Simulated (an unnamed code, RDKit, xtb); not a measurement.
# C6H9FS: which of the isomers drawn lies lowest?, part 2 of 2

A sample of isomers of C6H9FS is drawn. Aim: find which of them has the lowest free energy at 298.15 K, then its properties. The sample is small against all isomers, and the most stable one of this formula need not be in it.

xtb, the unnamed code and PySCF; isolated molecules.

**9. The final energy**

Single points at CCSD(T)/def2-SVP + MP2/def2-TZVPP - MP2/def2-SVP on the refined geometries decide the order.

c968b, CCSD(T)/def2-SVP:

input.yaml reads:

```yaml
crystal:
  periodic: [false, false, false]
  atoms:
    - {symbol: C, position_ang: [1.003689, -0.607199, 1.055773]}
    - {symbol: C, position_ang: [-0.353616, -0.676644, 0.364930]}
    - {symbol: C, position_ang: [-0.221063, -0.546497, -1.160294]}
    - {symbol: C, position_ang: [0.055673, 0.854894, -1.636501]}
    - {symbol: C, position_ang: [-0.133047, 1.977242, -0.924809]}
    - {symbol: C, position_ang: [-1.329080, 0.357536, 0.936073]}
    - {symbol: F, position_ang: [1.800911, -1.655370, 0.625442]}
    - {symbol: S, position_ang: [-0.764109, 2.088821, 0.717485]}
    - {symbol: H, position_ang: [1.519929, 0.338827, 0.828038]}
    - {symbol: H, position_ang: [0.885515, -0.688746, 2.150562]}
    - {symbol: H, position_ang: [-0.768771, -1.674857, 0.588541]}
    - {symbol: H, position_ang: [-1.139977, -0.927712, -1.643132]}
    - {symbol: H, position_ang: [0.586944, -1.216268, -1.495937]}
    - {symbol: H, position_ang: [0.444122, 0.963655, -2.654255]}
    - {symbol: H, position_ang: [0.118407, 2.956269, -1.342754]}
    - {symbol: H, position_ang: [-2.314171, 0.250370, 0.457577]}
    - {symbol: H, position_ang: [-1.466062, 0.227994, 2.020222]}
basis:
  gaussian: {orbitals: def2-SVP}
magnetization: {spin_polarized: false, initial_magnetization: 0}
correlation: {method: ccsd_t, frozen_orbitals: {C: 1, S: 5, H: 0, F: 1}}
```

Command:

```
$ dft run input.yaml --threads 4 --pin off --max-ram 7830MiB --events-out events.jsonl --progress --plain --runs-dir runs
```

Output, cut to the lines that bear on the results:

```text
Warning: RAYON_NUM_THREADS=4 ignored (pool sized by the plan → 4); use --threads N
Functional definition: HF
  name "HF"
[...]
1634 factors; integrals over basis functions are off by at most 1.2e-3 eV
[...]
mean field -19837.55593890 eV, -729.0167343763 hartree, gradient 1.0e-6 eV, S^2 0.000000; 0 other end points of the search recorded, 0 dependent functions left out
12 core orbitals not correlated: weight in the atoms' cores, before any rotation towards them, 1.000 or more for the frozen orbitals, at most 0.000 for the correlated occupied ones
reference -19837.55593890 eV, -729.0167343763 hartree; 23, 23 occupied and 126, 126 virtual orbitals, 1634 factors
second order -30.90297347 eV of doubles, -0.00000000 eV of singles
cycle   1  -31.92543834 eV  change    -1.0e0 eV  update   1.2e-1
[...]
cycle   9  -32.90670503 eV  change   -4.6e-6 eV  update   4.0e-5
perturbative correction -1.09975979 eV, -0.0404154267 hartree
Total energy: -19871.56240372 eV, -730.2664489079 hartree
```

It took 61 s on 4 threads of Arm Neoverse V1, shared host; peak memory 1.8 GiB.

**10. c968b at MP2/def2-TZVPP**

Changes to input.yaml since step 9:

```diff
@@ -21,4 +21,3 @@
 basis:
-  gaussian: {orbitals: def2-SVP}
-magnetization: {spin_polarized: false, initial_magnetization: 0}
-correlation: {method: ccsd_t, frozen_orbitals: {C: 1, S: 5, H: 0, F: 1}}
+  gaussian: {orbitals: def2-TZVPP}
+correlation: {method: mp2, frozen_orbitals: {C: 1, S: 5, H: 0, F: 1}}
```

Command:

```
$ dft run input.yaml --threads 4 --pin off --max-ram 7830MiB --events-out events.jsonl --progress --plain --runs-dir runs
```

Output:

```text
Warning: RAYON_NUM_THREADS=4 ignored (pool sized by the plan → 4); use --threads N
[... 2 set-up lines as earlier in the session ...]
  exchange = exact_x
  correlation = 0
2297 factors; integrals over basis functions are off by at most 1.1e-3 eV
mean field evaluation 1: about -19846.1221 eV, gradient 4.2e1 eV
mean field evaluation 2: about -19846.5671 eV, gradient 4.2e1 eV
mean field evaluation 4: about -19851.5159 eV, gradient 6.0e0 eV
mean field evaluation 8: about -19851.6384 eV, gradient 3.9e-1 eV
mean field evaluation 16: about -19851.6395 eV, gradient 1.4e-6 eV
mean field -19851.63945700 eV, -729.5342941202 hartree, gradient 1.4e-6 eV, S^2 0.000000; 0 other end points of the search recorded, 0 dependent functions left out
12 core orbitals not correlated: weight in the atoms' cores, before any rotation towards them, 1.000 or more for the frozen orbitals, at most 0.000 for the correlated occupied ones
reference -19851.63945700 eV, -729.5342941202 hartree; 23, 23 occupied and 350, 350 virtual orbitals, 2297 factors
second order -38.67629426 eV of doubles, -0.00000000 eV of singles
Total energy: -19890.31575126 eV, -730.9556217185 hartree
```

Run time: 15 s. Hardware: 4 threads of Arm Neoverse V1, shared host; peak memory 1.7 GiB.

**11. c357c at CCSD(T)/def2-SVP**

input.yaml reads:

```yaml
basis:
  gaussian: {orbitals: def2-SVP}
crystal:
  periodic: [false, false, false]
  atoms:
    - symbol: C
      position_ang: [-0.315714, -1.214944, -0.611288]
    - symbol: C
      position_ang: [0.636144, -0.058202, -0.286702]
    - symbol: C
      position_ang: [2.048905, -0.598319, -0.016793]
    - symbol: C
      position_ang: [0.226399, 0.747822, 0.935406]
    - symbol: C
      position_ang: [0.465147, 2.063455, 0.844474]
    - symbol: C
      position_ang: [0.686756, 0.963014, -1.447022]
    - symbol: F
      position_ang: [2.512529, -1.314027, -1.110511]
    - symbol: S
      position_ang: [1.098651, 2.608118, -0.715377]
    - symbol: H
      position_ang: [-1.332851, -0.842238, -0.804404]
    - symbol: H
      position_ang: [-0.365651, -1.925475, 0.229644]
    - symbol: H
      position_ang: [0.035410, -1.765366, -1.496411]
    - symbol: H
      position_ang: [2.743495, 0.236790, 0.170004]
    - symbol: H
      position_ang: [2.042339, -1.268450, 0.859637]
    - symbol: H
      position_ang: [-0.150515, 0.265530, 1.840306]
    - symbol: H
      position_ang: [0.318405, 2.801059, 1.635946]
    - symbol: H
      position_ang: [-0.297120, 1.048659, -1.932714]
    - symbol: H
      position_ang: [1.435347, 0.690021, -2.202519]
correlation: {method: ccsd_t, frozen_orbitals: {C: 1, S: 5, H: 0, F: 1}}
```

Command:

```
$ dft run input.yaml --threads 4 --pin off --max-ram 7830MiB --events-out events.jsonl --progress --plain --runs-dir runs
```

Output, cut to the lines that bear on the results:

```text
Warning: RAYON_NUM_THREADS=4 ignored (pool sized by the plan → 4); use --threads N
[... 2 set-up lines as earlier in the session ...]
[...]
1633 factors; integrals over basis functions are off by at most 1.4e-3 eV
[...]
mean field -19837.48768909 eV, -729.0142262419 hartree, gradient 3.6e-6 eV, S^2 0.000000; 0 other end points of the search recorded, 0 dependent functions left out; unrestricted orbitals would lower it
12 core orbitals not correlated: weight in the atoms' cores, before any rotation towards them, 1.000 or more for the frozen orbitals, at most 0.000 for the correlated occupied ones
reference -19837.48768909 eV, -729.0142262419 hartree; 23, 23 occupied and 126, 126 virtual orbitals, 1633 factors
second order -31.02975473 eV of doubles, -0.00000000 eV of singles
cycle   1  -31.98316179 eV  change   -9.5e-1 eV  update   1.2e-1
[...]
cycle   9  -32.98338073 eV  change   -4.8e-6 eV  update   5.6e-5
perturbative correction -1.12197491 eV, -0.0412318176 hartree
Total energy: -19871.59304474 eV, -730.2675749446 hartree
```

Run time: 61 s. Hardware: 4 threads of Arm Neoverse V1, shared host; peak memory 1.8 GiB.

For c357c, c782a, c104a the log finds that unrestricted Hartree-Fock orbitals lie lower, a sign to watch the closed-shell reference there.

**12. Free energies and the winner**

Energies in kcal/mol from c357c; G adds the thermal terms to the CCSD(T)/def2-SVP + MP2/def2-TZVPP - MP2/def2-SVP energy. The columns left of the relaxed level are at the tight-binding geometries.

```tsv
label	SMILES	spin	GFN2-xTB	HF/STO-3G	r2SCAN-D4/def2-SVP	B3LYP-D3(BJ)/def2-SVP	HF/def2-SVP	MP2/def2-SVP	CCSD(T)/def2-SVP + MP2/def2-TZVPP - MP2/def2-SVP	G	share at equilibrium	T1
c357c	C[C@]1(CF)C=CSC1	singlet	0.0	0.0	0.0	0.0	0.0	0.0	0.0	0.0	94.0 %	0.011
c782a	FCCC1=CSCC1	singlet	-0.2	-2.4	0.5	0.0	-1.0	2.6	2.2	2.0	3.0 %	0.011
c968b	FC[C@@H]1CC=CSC1	singlet	1.0	-0.1	-1.9	-2.0	-1.6	1.3	1.3	2.1	2.8 %	0.011
c528a	CCC1=C(F)SCC1	singlet	-0.3	-10.7	-0.1	0.7	2.4	3.3	4.1	4.1	0.1 %	0.011
c104a	F[C@@H]1C=CSCCC1	singlet	4.6	3.5	0.3	0.3	1.8	5.0	3.9	5.4	< 0.1 %	0.011
```

Lowest found: c357c, `C[C@]1(CF)C=CSC1`, a singlet. Some bond lengths: C1–C2 1.533 Å, C2–C3 1.536 Å, C2–C4 1.520 Å, C4–C5 1.340 Å, C2–C6 1.547 Å, C3–F7 1.387 Å, C5–S8 1.769 Å, C6–S8 1.847 Å, C1–H9 1.100 Å, C1–H10 1.102 Å, C1–H11 1.100 Å, C3–H12 1.102 Å, C3–H13 1.103 Å, C4–H14 1.092 Å, C5–H15 1.092 Å, C6–H16 1.101 Å. Some angles: C1–C2–C3 110.1°, C1–C2–C4 113.8°, C1–C2–C6 111.1°, C3–C2–C4 107.0°, C3–C2–C6 109.5°, C4–C2–C6 105.2°, C2–C3–F7 110.5°, C2–C4–C5 114.7°, C4–C5–S8 115.2°, C2–C6–S8 107.4°.

```xyz
17

C    -0.3157   -1.2149   -0.6113
C     0.6361   -0.0582   -0.2867
C     2.0489   -0.5983   -0.0168
C     0.2264    0.7478    0.9354
C     0.4651    2.0635    0.8445
C     0.6868    0.9630   -1.4470
F     2.5125   -1.3140   -1.1105
S     1.0987    2.6081   -0.7154
H    -1.3329   -0.8422   -0.8044
H    -0.3657   -1.9255    0.2296
H     0.0354   -1.7654   -1.4964
H     2.7435    0.2368    0.1700
H     2.0423   -1.2685    0.8596
H    -0.1505    0.2655    1.8403
H     0.3184    2.8011    1.6359
H    -0.2971    1.0487   -1.9327
H     1.4353    0.6900   -2.2025
```

**13. What came out**

What follows sums up all 2 parts.

| quantity | value |
| --- | --- |
| lowest structure found | C[C@]1(CF)C=CSC1, singlet |
| next finalist | FCCC1=CSCC1, singlet, 2.0 kcal/mol higher in G |
| share at equilibrium, among the finalists | 94.0 % |
| funnel | 39 starts, 35 minima at GFN2-xTB, 16 screening runs, 6 relaxed, 5 ranked |

**Reading.** The lowest structure found is `C[C@]1(CF)C=CSC1`. The margin, 2.0 kcal/mol, is modest. MP2/def2-SVP already puts its bonding pattern lowest among the structures in one piece; GFN2-xTB and HF/STO-3G favour the singlet CCC1=C(F)SCC1; r2SCAN-D4/def2-SVP, B3LYP-D3(BJ)/def2-SVP and HF/def2-SVP favour the singlet FC[C@@H]1CC=CSC1. 6 minima inside the window were never screened. Lowest found is not proven lowest: the search is finite, and each finalist counts with one conformer. Only 14 drawn patterns were tried, so whole families of isomers are missing, and the result ranks this sample alone.
